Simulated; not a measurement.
# BaCuTeF: one candidate structure

Where does BaCuTeF go from the start given, structure listed in a database for this formula (P4/nmm, No. 129)?

Computed with an electronic-structure code (DFT PBE, scalar-relativistic, plane waves, PAW, unless a step's input says otherwise).

1 further run of the same task is left out (it didn't finish).

Symmetry: P4/nmm, No. 129, tetragonal system. The conventional cell has a = 4.449 Å, b = 4.449 Å, c = 9.527 Å, α = 90.00°, β = 90.00°, γ = 90.00°. Around Ba (site symmetry 4mm) lie 4 F at 2.69 Å. Cu (site symmetry -4m2) is surrounded by 4 Te at 2.69 Å. Around Te (site symmetry 4mm) lie 4 Cu at 2.69 Å. Around F (site symmetry -4m2) lie 4 Ba at 2.69 Å.

Coordinates:

```xyz
8
Lattice="4.4488 0.0000 0.0000 0.0000 4.4488 0.0000 0.0000 0.0000 9.5266" Properties=species:S:1:pos:R:3 pbc="T T T"
Ba    0.0000    2.2244    6.2765
Ba    2.2244    0.0000    3.2502
Cu    0.0000    0.0000    0.0000
Cu    2.2244    2.2244    0.0000
Te    2.2244    0.0000    8.0107
Te    0.0000    2.2244    1.5159
F     2.2244    2.2244    4.7633
F     0.0000    0.0000    4.7633
```

The structure above is the start of the run; the results belong to its end.

Formation energies count from the elements, computed with the same settings in runs not shown here.

```
                          quantity                                                                      value
                              cell  a = 4.439 Å, b = 4.439 Å, c = 9.514 Å, α = 90.00°, β = 90.00°, γ = 90.00°
                       space group                                                           P4/nmm (No. 129)
                            volume                                                              23.44 Å³/atom
                   gap on the mesh                                                                    0.99 eV
formation energy from the elements                                                             -1.932 eV/atom
```

**Reading.** The space group stayed P4/nmm, and from the first guess the volume went from 23.57 to 23.44 Å³/atom. With -1.93 eV/atom it lies under the elements, which doesn't yet make it stable against other compounds of them. These runs have no spin-orbit coupling; with Te it would split and shift bands.

These are semilocal Kohn-Sham gaps, which aren't the measured quantity. Such gaps usually fall short of the measured ones; spin-orbit coupling, left out here, narrows gaps with Te, so the two errors partly cancel.

Q: Write the input and the launch command of the relaxation that these results rest on.

A: The one used for the relaxation. It is one of several that fit.

Contents of input.yaml:

```yaml
crystal:
  lattice:
    - [4.448809, 0.0, 0.0]
    - [0.0, 4.448809, 0.0]
    - [0.0, 0.0, 9.526645]
  atoms:
    - { symbol: Ba, position: [0.0, 0.5, 0.658833] }
    - { symbol: Ba, position: [0.5, 0.0, 0.341167] }
    - { symbol: Cu, position: [0.0, 0.0, 0.0] }
    - { symbol: Cu, position: [0.5, 0.5, 0.0] }
    - { symbol: Te, position: [0.5, 0.0, 0.840878] }
    - { symbol: Te, position: [0.0, 0.5, 0.159122] }
    - { symbol: F, position: [0.5, 0.5, 0.5] }
    - { symbol: F, position: [0.0, 0.0, 0.5] }
basis:
  ecutwfc: 420
kpoints:
  mp_grid: { grid: [6, 6, 4] }
hamiltonian:
  xc: pbe
scf:
  occupations: { method: gaussian, width: 0.02 }
output:
  forces: true
  stress: true
  eigenvalues: true
relax:
  adjacent_minimum: "off"
  f_tol: 0.01
  max_steps: 80
  cell: { stress_tol: 0.05 }
```

Launch:

```
$ dft run input.yaml --threads 1 --pin off --max-ram 2560MiB --backend cpu --events-out ev --progress --plain --runs-dir out
```

Wall times with 8 atoms in the input: PBE single point, 33 s; PBE cell relaxation, 2.8 min. They ran on one thread of Arm Neoverse V2. Each time covers all that its run computed. The hosts were shared with other jobs. The program was a development build.
